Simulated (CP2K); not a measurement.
**CH4F2Si (SMILES C[SiH](F)F): PM3**

Aim: the energy change on altering one bond length of CH4F2Si at PM3, from 2 runs. 

The calculation is run with CP2K 2026.2.

3 further runs of the same task are left out: 3 set aside as unsound or not needed.

### 1 The structure to begin with

The species is CH4F2Si (8 atoms), meant as a singlet with charge 0. As SMILES, `C[SiH](F)F`. Geometry: relaxed at PBE0-D4/def2-TZVP.

Bond lengths: C1–Si2 1.840 Å, Si2–F3 1.591 Å, Si2–F4 1.591 Å, C1–H5 1.092 Å, C1–H6 1.093 Å, C1–H7 1.093 Å, Si2–H8 1.477 Å. Some angles: C1–Si2–F3 109.8°, C1–Si2–F4 109.8°, F3–Si2–F4 106.8°, C1–Si2–H8 114.8°, F3–Si2–H8 107.6°, F4–Si2–H8 107.6°, Si2–C1–H5 110.7°, Si2–C1–H6 110.6°, Si2–C1–H7 110.6°, H5–C1–H6 108.3°.

### 2 A single-point energy at PM3

The input, molecule.xyz:

```xyz
8

C     -0.387100     0.881700    -0.174700
Si     0.329300    -0.775200     0.180600
F      1.916300    -0.678300     0.226700
F     -0.035400    -1.783900    -0.994000
H     -0.013400     1.269000    -1.125400
H     -0.122700     1.591000     0.613300
H     -1.476800     0.824400    -0.231400
H     -0.118100    -1.385700     1.449000
```

The input, qs.inp:

```
&FORCE_EVAL
 METHOD Quickstep
 &DFT
  &QS
   METHOD PM3
   EPS_DEFAULT 1.0E-10
   &SE
    &COULOMB
     CUTOFF [angstrom] 50
     RC_RANGE [angstrom] 0
    &END COULOMB
    &EXCHANGE
     CUTOFF [angstrom] 50
     RC_RANGE [angstrom] 0
    &END EXCHANGE
   &END SE
  &END QS
  &POISSON
   PERIODIC NONE
   POISSON_SOLVER ANALYTIC
  &END POISSON
  &SCF
   SCF_GUESS ATOMIC
   EPS_SCF 1.0E-06
   MAX_SCF 150
   ADDED_MOS 8
   &DIAGONALIZATION
    ALGORITHM STANDARD
   &END DIAGONALIZATION
   &MIXING
    METHOD DIRECT_P_MIXING
    ALPHA 0.4
   &END MIXING
  &END SCF
  &PRINT
   &MOMENTS
    PERIODIC F
    REFERENCE COM
    MAX_MOMENT 1
   &END MOMENTS
   &MO ON
    ENERGIES T
    OCCUPATION_NUMBERS T
    NDIGITS 6
    &EACH
     QS_SCF 0
    &END EACH
    ADD_LAST NUMERIC
   &END MO
   &HIRSHFELD OFF
   &END HIRSHFELD
  &END PRINT
 &END DFT
 &SUBSYS
  &CELL
   ABC 13.4 13.4 12.6
   PERIODIC NONE
  &END CELL
  &TOPOLOGY
   COORD_FILE_NAME molecule.xyz
   COORD_FILE_FORMAT XYZ
   &CENTER_COORDINATES
   &END CENTER_COORDINATES
  &END TOPOLOGY
 &END SUBSYS
&END FORCE_EVAL
&GLOBAL
 PROJECT qs
 RUN_TYPE ENERGY
 PRINT_LEVEL MEDIUM
&END GLOBAL
```

On the command line:

```
$ OMP_NUM_THREADS=1 cp2k.psmp -i qs.inp -o qs.out
```

The program printed:

```text
CP2K| version string:                                       CP2K version 2026.2
[...]
 GLOBAL| Method name                                                        CP2K
[...]
 GLOBAL| Run type                                                         ENERGY
[...]
 *** WARNING in qs_environment.F:2210 :: More added MOs requested than     ***
 *** available. The full set of unoccupied MOs will be used. Use           ***
 *** 'ADDED_MOS -1' to always use all available MOs and to get rid of this ***
[...]
                             - Atoms:                                          8
[...]
                             - Spherical basis functions:                     20
[...]
 Number of electrons:                                                         26
[...]
     1 P_Mix/Diag. 0.40E+00    0.0     0.84214683       -37.5783530381 -3.76E+01
[...]
    16 DIIS/Diag.  0.79E-07    0.0     0.00000014       -41.8037405660 -2.17E-12
  *** SCF run converged in    16 steps ***
  Core-core repulsion energy [eV]:                           1409.03537469024809
  Core Hamiltonian energy [eV]:                             -1928.80137919880713
  Two-electron integral energy [eV]:                        -1235.54325334313648
  Electronic energy [eV]:                                   -2546.57300587037525
  Total energy [eV]:                                        -1137.53763118012694
  Atomic reference energy [eV]:                              1129.13220032109939
  Heat of formation [kcal/mol]:                              -193.83385572974635
[...]
 SE_DIPOLE| Moment [Debye]          1.09293388      -1.15516699      -0.70129702
 SE_DIPOLE| Derivative [a.u.]       0.00000000       0.00000000       0.00000000
 ENERGY| Total FORCE_EVAL ( QS ) energy [hartree]            -41.803740565956161
[...]
```

Wall time 0.22 s (1 thread of Arm Neoverse V2, shared host).

### 3 The distorted shape at the same level

The input, molecule.xyz:

```xyz
8

C     -0.602015     1.378759    -0.281288
Si     0.329300    -0.775200     0.180600
F      1.916300    -0.678300     0.226700
F     -0.035400    -1.783900    -0.994000
H     -0.228315     1.766059    -1.231988
H     -0.337615     2.088059     0.506712
H     -1.691715     1.321459    -0.337988
H     -0.118100    -1.385700     1.449000
```

The input, job.inp:

```
&FORCE_EVAL
  METHOD QUICKSTEP
  &DFT
    &QS
      METHOD PM3
      EPS_DEFAULT 1.0E-10
      &SE
        &COULOMB
          CUTOFF [angstrom] 50
          RC_RANGE [angstrom] 0
        &END COULOMB
        &EXCHANGE
          CUTOFF [angstrom] 50
          RC_RANGE [angstrom] 0
        &END EXCHANGE
      &END SE
    &END QS
    &POISSON
      PERIODIC NONE
      POISSON_SOLVER ANALYTIC
    &END POISSON
    &SCF
      SCF_GUESS ATOMIC
      EPS_SCF 1.0E-06
      MAX_SCF 150
      ADDED_MOS 8
      &DIAGONALIZATION
        ALGORITHM STANDARD
      &END DIAGONALIZATION
      &MIXING
        METHOD DIRECT_P_MIXING
        ALPHA 0.4
      &END MIXING
    &END SCF
    &PRINT
      &MOMENTS
        PERIODIC F
        REFERENCE COM
        MAX_MOMENT 1
      &END MOMENTS
      &MO ON
        ENERGIES T
        OCCUPATION_NUMBERS T
        NDIGITS 6
        &EACH
          QS_SCF 0
        &END EACH
        ADD_LAST NUMERIC
      &END MO
      &HIRSHFELD OFF
      &END HIRSHFELD
    &END PRINT
  &END DFT
  &SUBSYS
    &CELL
      ABC 13.6 13.9 12.7
      PERIODIC NONE
    &END CELL
    &TOPOLOGY
      COORD_FILE_NAME molecule.xyz
      COORD_FILE_FORMAT XYZ
      &CENTER_COORDINATES
      &END CENTER_COORDINATES
    &END TOPOLOGY
  &END SUBSYS
&END FORCE_EVAL
&GLOBAL
  PROJECT job
  RUN_TYPE ENERGY
  PRINT_LEVEL MEDIUM
&END GLOBAL
```

On the command line:

```
$ OMP_NUM_THREADS=1 cp2k.psmp job.inp > job.out
```

The program printed:

```text
CP2K| version string:                                       CP2K version 2026.2
[...]
 GLOBAL| Method name                                                        CP2K
[...]
 GLOBAL| Run type                                                         ENERGY
[...]
 *** WARNING in qs_environment.F:2210 :: More added MOs requested than     ***
 *** available. The full set of unoccupied MOs will be used. Use           ***
 *** 'ADDED_MOS -1' to always use all available MOs and to get rid of this ***
[...]
                             - Atoms:                                          8
[...]
                             - Spherical basis functions:                     20
[...]
 Number of electrons:                                                         26
[...]
     1 P_Mix/Diag. 0.40E+00    0.0     0.84555217       -37.6547680403 -3.77E+01
[...]
    16 DIIS/Diag.  0.66E-07    0.0     0.00000013       -41.7613136502 -5.14E-12
  *** SCF run converged in    16 steps ***
  Core-core repulsion energy [eV]:                           1332.77551118623160
  Core Hamiltonian energy [eV]:                             -1922.60308157682221
  Two-electron integral energy [eV]:                        -1093.11113139744475
  Electronic energy [eV]:                                   -2469.15864727554435
  Total energy [eV]:                                        -1136.38313608931298
  Atomic reference energy [eV]:                              1129.13220032109939
  Heat of formation [kcal/mol]:                              -167.21056435697659
[...]
 SE_DIPOLE| Moment [Debye]          0.87963601      -0.80215192      -0.67997224
 SE_DIPOLE| Derivative [a.u.]       0.00000000       0.00000000       0.00000000
 ENERGY| Total FORCE_EVAL ( QS ) energy [hartree]            -41.761313650188114
[...]
```

It took 0.22 s on 1 thread of Arm Neoverse V2, shared host.

### 4 Results

Level: PM3.

| quantity | value |
| --- | --- |
| first shape: total energy | -41.80374 Eh |
| first shape: dipole moment | 1.74 D |
| first shape: HOMO energy | -10.80 eV |
| first shape: LUMO energy | 0.71 eV |
| first shape: HOMO–LUMO gap | 11.51 eV |
| first shape: heat of formation | -193.8 kcal/mol |
| distorted shape: total energy | -41.76131 Eh |
| distorted shape: dipole moment | 1.37 D |
| distorted shape: HOMO energy | -9.80 eV |
| distorted shape: LUMO energy | -0.13 eV |
| distorted shape: HOMO–LUMO gap | 9.67 eV |
| distorted shape: heat of formation | -167.2 kcal/mol |
| energy change with the C1–Si2 bond stretched from 1.840 to 2.392 Å | 1.154 eV |

In words: With the C1–Si2 bond stretched from 1.840 to 2.392 Å the energy rises by 1.15 eV (27 kcal/mol). The first shape isn't relaxed at this level, so the change isn't measured from a minimum.
